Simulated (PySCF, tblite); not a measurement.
# C₆H₇AsBN: geometry, infrared bands and NMR shifts

Wanted: the infrared bands and NMR shifts of C₆H₇AsBN (`N#CB([AsH2])C#CC1CC1`), by calculation.

The runs use tblite 0.8.0 and PySCF 2.14.0, with density-fitted response routines of our own; the level of theory stands in each step. All values are computed, except where a source is named. Atoms count from 0, in the outputs and in this text.

## Step 1: Starting geometry

16 atoms, charge 0, multiplicity 1; geometry from: force field or distance geometry start.

Bonds of the start (Å): N0–C1 1.17, C1–B2 1.54, B2–As3 2.04, B2–C4 1.57, C4–C5 1.21, C5–C6 1.46, C6–C7 1.49, C7–C8 1.54, C8–C6 1.52, As3–H9 1.58, As3–H10 1.56, C6–H11 1.13, C7–H12 1.14, C7–H13 1.09, C8–H14 1.11, C8–H15 1.09.

## Step 2: Geometry optimisation with GFN2-xTB

What the job is given:

```
{"job": {"kind": "relax", "xc": "GFN2-xTB", "basis": "xTB"}, "charge": 0, "multiplicity": 1}
N      3.357600    -2.916500    -0.960600
C      2.885800    -1.887800    -0.653900
B      2.265500    -0.541900    -0.228400
As     3.545200     0.801400     0.626500
C      0.734400    -0.483800     0.092900
C     -0.449400    -0.458900     0.330000
C     -1.882100    -0.440500     0.618900
C     -2.435100     0.862200     1.091200
C     -2.775800     0.360800    -0.320700
H      5.043300     0.449700     0.272000
H      3.291800     2.228200     0.051800
H     -2.352700    -1.408100     0.976400
H     -3.260400     0.742400     1.865300
H     -1.872500     1.794600     1.058700
H     -3.842000     0.076200    -0.404500
H     -2.261300     0.831000    -1.159700
```

On the command line:

```console
OMP_NUM_THREADS=1 python probes_run.py task.json out
```

The driver reads the jobs from task.json and runs them one after another.

Output:

```text
step      E/eV     max force
  0    -619.14218    2.613
  1    -619.18751    6.670
  2    -619.46140    2.271
  3    -619.49151    5.557
  4    -619.68089    0.974
  5    -619.78884    0.750
  6    -619.91403    1.572
  7    -619.96891    1.047
  8    -619.99988    0.317
  9    -620.01661    0.540
 10    -620.03405    0.605
 11    -620.04826    0.326
 12    -620.05982    0.320
 13    -620.06972    0.409
 14    -620.07985    0.517
 15    -620.08872    0.368
 16    -620.09423    0.161
 17    -620.09727    0.154
 18    -620.09931    0.161
 19    -620.10084    0.117
 20    -620.10214    0.108
 21    -620.10342    0.146
 22    -620.10476    0.130
 23    -620.10604    0.111
 24    -620.10732    0.112
 25    -620.10886    0.158
 26    -620.11086    0.208
 27    -620.11287    0.168
 28    -620.11430    0.095
 29    -620.11526    0.081
 30    -620.11615    0.107
 31    -620.11720    0.120
 32    -620.11820    0.098
 33    -620.11901    0.086
 34    -620.11978    0.094
 35    -620.12076    0.125
 36    -620.12192    0.143
 37    -620.12294    0.095
 38    -620.12363    0.095
 39    -620.12424    0.095
 40    -620.12505    0.105
 41    -620.12619    0.124
 42    -620.12755    0.099
 43    -620.12898    0.107
 44    -620.13059    0.127
 45    -620.13248    0.152
 46    -620.13458    0.152
 47    -620.13683    0.118
 48    -620.13931    0.139
 49    -620.14208    0.144
 50    -620.14408    0.201
 51    -620.14566    0.107
 52    -620.14667    0.078
 53    -620.14780    0.074
 54    -620.14836    0.062
 55    -620.14921    0.052
 56    -620.14974    0.048
 57    -620.15023    0.056
 58    -620.15061    0.057
 59    -620.15096    0.047
 60    -620.15127    0.047
 61    -620.15161    0.053
 62    -620.15206    0.067
 63    -620.15278    0.080
 64    -620.15385    0.085
 65    -620.15509    0.071
 66    -620.15613    0.073
 67    -620.15684    0.069
 68    -620.15735    0.064
 69    -620.15786    0.065
 70    -620.15840    0.068
 71    -620.15891    0.062
 72    -620.15937    0.060
 73    -620.15977    0.042
 74    -620.16006    0.035
 75    -620.16022    0.029
 76    -620.16040    0.034
 77    -620.16057    0.029
 78    -620.16073    0.035
 79    -620.16089    0.033
 80    -620.16108    0.035
 81    -620.16133    0.047
 82    -620.16167    0.067
 83    -620.16202    0.069
 84    -620.16233    0.053
 85    -620.16263    0.043
 86    -620.16298    0.051
 87    -620.16347    0.067
 88    -620.16417    0.091
 89    -620.16511    0.111
 90    -620.16615    0.091
 91    -620.16697    0.085
 92    -620.16731    0.104
 93    -620.16750    0.051
 94    -620.16763    0.037
 95    -620.16785    0.043
 96    -620.16806    0.033
 97    -620.16824    0.032
 98    -620.16834    0.030
 99    -620.16841    0.028
100    -620.16854    0.030
101    -620.16876    0.033
102    -620.16904    0.035
103    -620.16930    0.030
104    -620.16948    0.042
105    -620.16963    0.048
106    -620.16982    0.058
107    -620.17001    0.043
108    -620.17018    0.047
109    -620.17034    0.039
110    -620.17062    0.100
111    -620.17086    0.089
112    -620.17117    0.069
113    -620.17148    0.026
114    -620.17156    0.023
115    -620.17169    0.023
116    -620.17202    0.032
117    -620.17222    0.034
118    -620.17240    0.026
119    -620.17252    0.034
120    -620.17262    0.029
121    -620.17275    0.034
122    -620.17302    0.048
123    -620.17335    0.059
124    -620.17366    0.039
125    -620.17387    0.028
126    -620.17404    0.034
127    -620.17422    0.043
128    -620.17441    0.044
129    -620.17460    0.032
130    -620.17479    0.033
131    -620.17496    0.062
132    -620.17521    0.075
133    -620.17557    0.060
134    -620.17633    0.049
135    -620.17662    0.039
136    -620.17692    0.042
137    -620.17710    0.119
138    -620.17721    0.019
139    -620.17730    0.023
140    -620.17745    0.042
141    -620.17763    0.066
142    -620.17781    0.058
143    -620.17797    0.036
144    -620.17796    0.034
145    -620.17810    0.021
146    -620.17814    0.021
147    -620.17824    0.020
148    -620.17828    0.015
149    -620.17833    0.011
150    -620.17836    0.016
151    -620.17839    0.012
152    -620.17840    0.009
```

Along the way: (not every step is listed)

| step | energy from step 0 (eV) | largest force (eV/Å) |
| --- | --- | --- |
| 0 | 0.0000 | 2.6130 |
| 1 | -0.0453 | 6.6699 |
| 2 | -0.3192 | 2.2709 |
| 3 | -0.3493 | 5.5574 |
| 4 | -0.5387 | 0.9743 |
| 5 | -0.6467 | 0.7499 |
| 6 | -0.7718 | 1.5718 |
| 7 | -0.8267 | 1.0466 |
| 8 | -0.8577 | 0.3173 |
| 21 | -0.9612 | 0.1457 |
| 34 | -0.9776 | 0.0938 |
| 47 | -0.9946 | 0.1176 |
| 60 | -1.0091 | 0.0468 |
| 73 | -1.0176 | 0.0419 |
| 86 | -1.0208 | 0.0507 |
| 99 | -1.0262 | 0.0279 |
| 112 | -1.0290 | 0.0693 |
| 125 | -1.0317 | 0.0278 |
| 138 | -1.0350 | 0.0193 |
| 147 | -1.0361 | 0.0196 |
| 148 | -1.0361 | 0.0154 |
| 149 | -1.0361 | 0.0110 |
| 150 | -1.0362 | 0.0163 |
| 151 | -1.0362 | 0.0115 |
| 152 | -1.0362 | 0.0090 |

Distances of close pairs at the start and the end, largest changes first:

| bond | before (Å) | after (Å) | change (Å) |
| --- | --- | --- | --- |
| B2–C4 | 1.566 | 1.483 | -0.082 |
| As3–H9 | 1.579 | 1.501 | -0.078 |
| C7–H12 | 1.138 | 1.079 | -0.058 |
| As3–H10 | 1.559 | 1.506 | -0.053 |
| C6–H11 | 1.134 | 1.085 | -0.049 |
| C7–C8 | 1.537 | 1.488 | -0.049 |
| C5–C6 | 1.462 | 1.418 | -0.044 |
| C8–H14 | 1.107 | 1.079 | -0.027 |

The end geometry stands in the next job.

## Step 3: Harmonic vibrations with GFN2-xTB

What the job is given:

```
{"job": {"kind": "ir", "xc": "GFN2-xTB", "basis": "xTB"}, "charge": 0, "multiplicity": 1}
N      3.596358    -2.963883    -0.248995
C      2.993170    -1.999685    -0.075141
B      2.268808    -0.686594     0.138222
As     3.374680     0.982321     0.419669
C      0.788382    -0.652648     0.224039
C     -0.422869    -0.581609     0.295385
C     -1.832412    -0.457349     0.382111
C     -2.404198     0.665865     1.220136
C     -2.487153     0.745386    -0.263355
H      4.291383     0.708650    -0.737050
H      2.493563     1.836969    -0.452295
H     -2.377280    -1.394783     0.360175
H     -3.300856     0.457725     1.783897
H     -1.703277     1.311925     1.727402
H     -3.441548     0.590622    -0.743201
H     -1.844349     1.446033    -0.774927
```

Output:

```text
mode    cm-1     km/mol
  1      33.1      0.52
  2      40.9      0.24
  3      72.2      0.95
  4      84.7      4.62
  5     115.5      1.10
  6     145.9      0.17
  7     171.1     10.44
  8     267.3     11.18
  9     282.7      2.80
 10     347.2      3.32
 11     418.2     11.14
 12     434.7      6.11
 13     486.3      0.78
 14     488.8      1.51
 15     641.8      7.48
 16     663.4     30.26
 17     762.5     20.34
 18     809.2      7.87
 19     859.5      2.40
 20     916.7     21.55
 21     925.8      0.42
 22    1001.2    205.95
 23    1003.4     96.50
 24    1063.1     29.28
 25    1068.7      3.27
 26    1071.6      0.23
 27    1076.0      1.84
 28    1152.6      0.24
 29    1227.9      2.69
 30    1251.6     13.78
 31    1381.7      0.60
 32    1429.4      0.21
 33    1476.1      2.37
 34    1885.7    597.21
 35    1916.5    671.55
 36    2248.7    444.61
 37    2315.3    100.86
 38    3025.0     24.57
 39    3090.3     13.45
 40    3092.2     28.29
 41    3096.1      0.02
 42    3114.5     54.50
```

The strongest bands and the atoms that carry them (share of the mass-weighted mode):

| cm⁻¹ | km/mol | atoms |
| --- | --- | --- |
| 663 | 30.3 | H10 69 %, H9 19 % |
| 1001 | 205.9 | H9 37 %, H10 36 % |
| 1003 | 96.5 | C6 21 %, C7 14 %, C8 13 %, H10 12 % |
| 1886 | 597.2 | H10 98 % |
| 1916 | 671.5 | H9 98 % |
| 2249 | 444.6 | C5 52 %, C4 46 % |
| 2315 | 100.9 | C1 58 %, N0 41 % |
| 3114 | 54.5 | H15 23 %, H13 22 %, H14 22 %, H12 21 % |

## Step 4: NMR shieldings: PBE0/pcSseg-1

Settings changed since step 3:

```diff
@@ -1,2 +1,2 @@
-{"job": {"kind": "ir", "xc": "GFN2-xTB", "basis": "xTB"}, "charge": 0, "multiplicity": 1}
+{"job": {"kind": "nmr", "xc": "PBE0", "basis": "pcSseg-1"}, "charge": 0, "multiplicity": 1}
 N      3.596358    -2.963883    -0.248995
```

With the program's defaults for keys left out, this is: GIAO PBE0/pcSseg-1 NMR shielding, non-relativistic, gas phase.

Output:

```text
coarse grid: 66016 points
cycle   1  E = -2547.2539390524  dE =  4.748e-01  |g| = 7.813e-01  |ddm| = 4.132e+00
cycle   2  E = -2547.1950446321  dE =  5.889e-02  |g| = 8.198e-01  |ddm| = 1.012e+00
cycle   3  E = -2547.2826836655  dE = -8.764e-02  |g| = 3.808e-01  |ddm| = 7.186e-01
cycle   4  E = -2547.3125921121  dE = -2.991e-02  |g| = 9.306e-02  |ddm| = 2.548e-01
cycle   5  E = -2547.3139106148  dE = -1.319e-03  |g| = 4.031e-02  |ddm| = 9.583e-02
cycle   6  E = -2547.3142947743  dE = -3.842e-04  |g| = 1.034e-02  |ddm| = 3.497e-02
cycle   7  E = -2547.3143242697  dE = -2.950e-05  |g| = 1.852e-03  |ddm| = 1.359e-02
cycle   8  E = -2547.3143253921  dE = -1.122e-06  |g| = 5.065e-04  |ddm| = 3.362e-03
final grid: 140128 points
cycle   9  E = -2547.3143222755  dE = -1.772e-08  |g| = 6.320e-04  |ddm| = 3.307e-03
cycle  10  E = -2547.3143221628  dE =  1.127e-07  |g| = 9.102e-04  |ddm| = 1.549e-03
cycle  11  E = -2547.3143223771  dE = -2.143e-07  |g| = 1.750e-04  |ddm| = 9.129e-04
cycle  12  E = -2547.3143223847  dE = -7.622e-09  |g| = 2.647e-05  |ddm| = 1.445e-04
cycle  13  E = -2547.3143223849  dE = -1.678e-10  |g| = 1.089e-05  |ddm| = 3.283e-05
converged SCF energy = -2547.3143223849

GIAO shielding tensors (ppm)
atom      isotropic    diamagn.    paramagn.     s11        s22        s33       span
  0 N     -130.844     337.291    -468.134   -284.838   -230.399    122.706    407.543
  1 C       57.384     259.420    -202.036    -64.487    -59.492    296.132    360.619
  2 B       38.021     192.948    -154.928    -74.505     54.846    133.721    208.227
  3 As    1710.648    2877.809   -1167.160   1430.519   1728.635   1972.791    542.272
  4 C       87.734     260.032    -172.298     -7.747      5.902    265.047    272.794
  5 C        9.996     262.195    -252.199    -44.989     -7.670     82.647    127.637
  6 C      179.793     255.737     -75.944    147.676    167.600    224.103     76.428
  7 C      170.024     255.586     -85.562    138.971    173.739    197.363     58.393
  8 C      170.357     253.246     -82.888    140.093    174.034    196.945     56.852
  9 H       28.282      27.480       0.801     21.442     23.904     39.499     18.056
 10 H       28.453      30.294      -1.841     21.061     25.334     38.964     17.903
 11 H       29.785      30.492      -0.707     22.231     27.173     39.951     17.720
 12 H       30.392      29.931       0.461     25.065     26.118     39.994     14.929
 13 H       30.575      31.896      -1.321     24.950     28.160     38.614     13.664
 14 H       30.391      30.016       0.375     25.090     26.080     40.003     14.913
 15 H       30.538      31.931      -1.393     24.964     28.126     38.525     13.561
```

It took 89 s on 1 thread of AMD EPYC, shared host; peak memory 1 GiB.

Shifts follow as δ = σ(reference) − σ, with reference shieldings (ppm) from runs at the same level and on the same kind of geometry: 1H TMS 31.72, 13C TMS 186.9, 15N NH3 267.7, 11B BF3·OEt2 100.1, 75As AsH3 1989. The references are single molecules in the gas phase, so shifts against H2O, NH3, PH3, H3PO4 or CFCl3 are not on the usual liquid scales and can be off by tens of ppm. Shifts against hydride references such as AlH4− lie on their own scale. Atoms listed in one row are averaged.

| atoms | environment | σ (ppm) | δ (ppm) |
| --- | --- | --- | --- |
| C5 | alkyne carbon | 10.0 | 176.9 |
| C1 | nitrile carbon | 57.4 | 129.5 |
| C4 | alkyne carbon | 87.7 | 99.2 |
| C7, C8 | three-membered-ring carbon | 170.2 | 16.7 |
| C6 | three-membered-ring carbon | 179.8 | 7.1 |
| H9, H10 | hydrogen on an arsenic bonded to B | 28.37 | 3.35 |
| H11 | hydrogen on a three-membered-ring carbon | 29.78 | 1.93 |
| H12, H14 | hydrogen on a three-membered-ring carbon | 30.39 | 1.33 |
| H13, H15 | hydrogen on a three-membered-ring carbon | 30.56 | 1.16 |
| N0 | nitrile nitrogen | -130.8 | 398.6 |
| B2 | boron bonded to 2 C, As | 38.0 | 62.0 |
| As3 | arsenic bonded to B, 2 H | 1711 | 278 |

The run also stored atomic charges by several schemes (e):

| atoms | Mulliken | IAO | Hirshfeld | ESP fit |
| --- | --- | --- | --- | --- |
| N0 | -0.22 | -0.19 | -0.19 | -0.40 |
| C1 | -0.07 | 0.05 | 0.00 | 0.25 |
| B2 | 0.48 | -0.01 | 0.12 | 0.25 |
| As3 | -0.22 | 0.16 | 0.09 | -0.14 |
| C4 | -0.25 | -0.17 | -0.14 | -0.25 |
| C5 | 0.10 | 0.04 | 0.01 | -0.03 |
| C6 | -0.36 | -0.16 | -0.02 | 0.01 |
| C7, C8 | -0.17 | -0.27 | -0.07 | -0.30 |

Mayer bond orders: N0–C1 2.87, C1–B2 0.94, B2–As3 1.00, B2–C4 1.14, C4–C5 2.38, C5–C6 1.16, C6–C7 0.91, C7–C8 0.99, C8–C6 0.90.

Ring of atoms C6, C7, C8: NICS(0) -43.9, NICS(1) -8.0, NICS(1)zz -23.2 ppm (means of both faces).

In rings of three or four atoms NICS is ruled by the nearby σ bonds, so it says little on aromaticity.

## Step 5: Summary of results

```
                                                               quantity                              value
                              strongest single infrared mode (GFN2-xTB)              1916 cm⁻¹, 672 km/mol
                                           zero-point energy (GFN2-xTB)                      67.1 kcal/mol
13C shifts against TMS (PBE0/pcSseg-1, means over atoms taken as alike)  176.9, 129.5, 99.2, 16.7, 7.1 ppm
 1H shifts against TMS (PBE0/pcSseg-1, means over atoms taken as alike)         3.35, 1.93, 1.33, 1.16 ppm
                                 15N shifts against NH3 (PBE0/pcSseg-1)                          398.6 ppm
                            11B shifts against BF3·OEt2 (PBE0/pcSseg-1)                           62.0 ppm
                               75As shifts against AsH3 (PBE0/pcSseg-1)                            278 ppm
```

The optimisation took 152 steps and gained 1.036 eV; among the close pairs (by a distance rule), B2–C4 changed most, from 1.566 to 1.483 Å. No mode is imaginary among the 42: a minimum at this level. The strongest single mode, at 1916 cm⁻¹, moves mainly H9. Unscaled tight-binding wavenumbers are off by several per cent, some by more. Its intensities can rank the bands wrongly. At PBE0/pcSseg-1: The widest tensor belongs to As3: span 542 ppm, with a paramagnetic part of -1167 ppm. Spin-orbit coupling is left out, which matters for shieldings and couplings at and beside the heavy atoms.
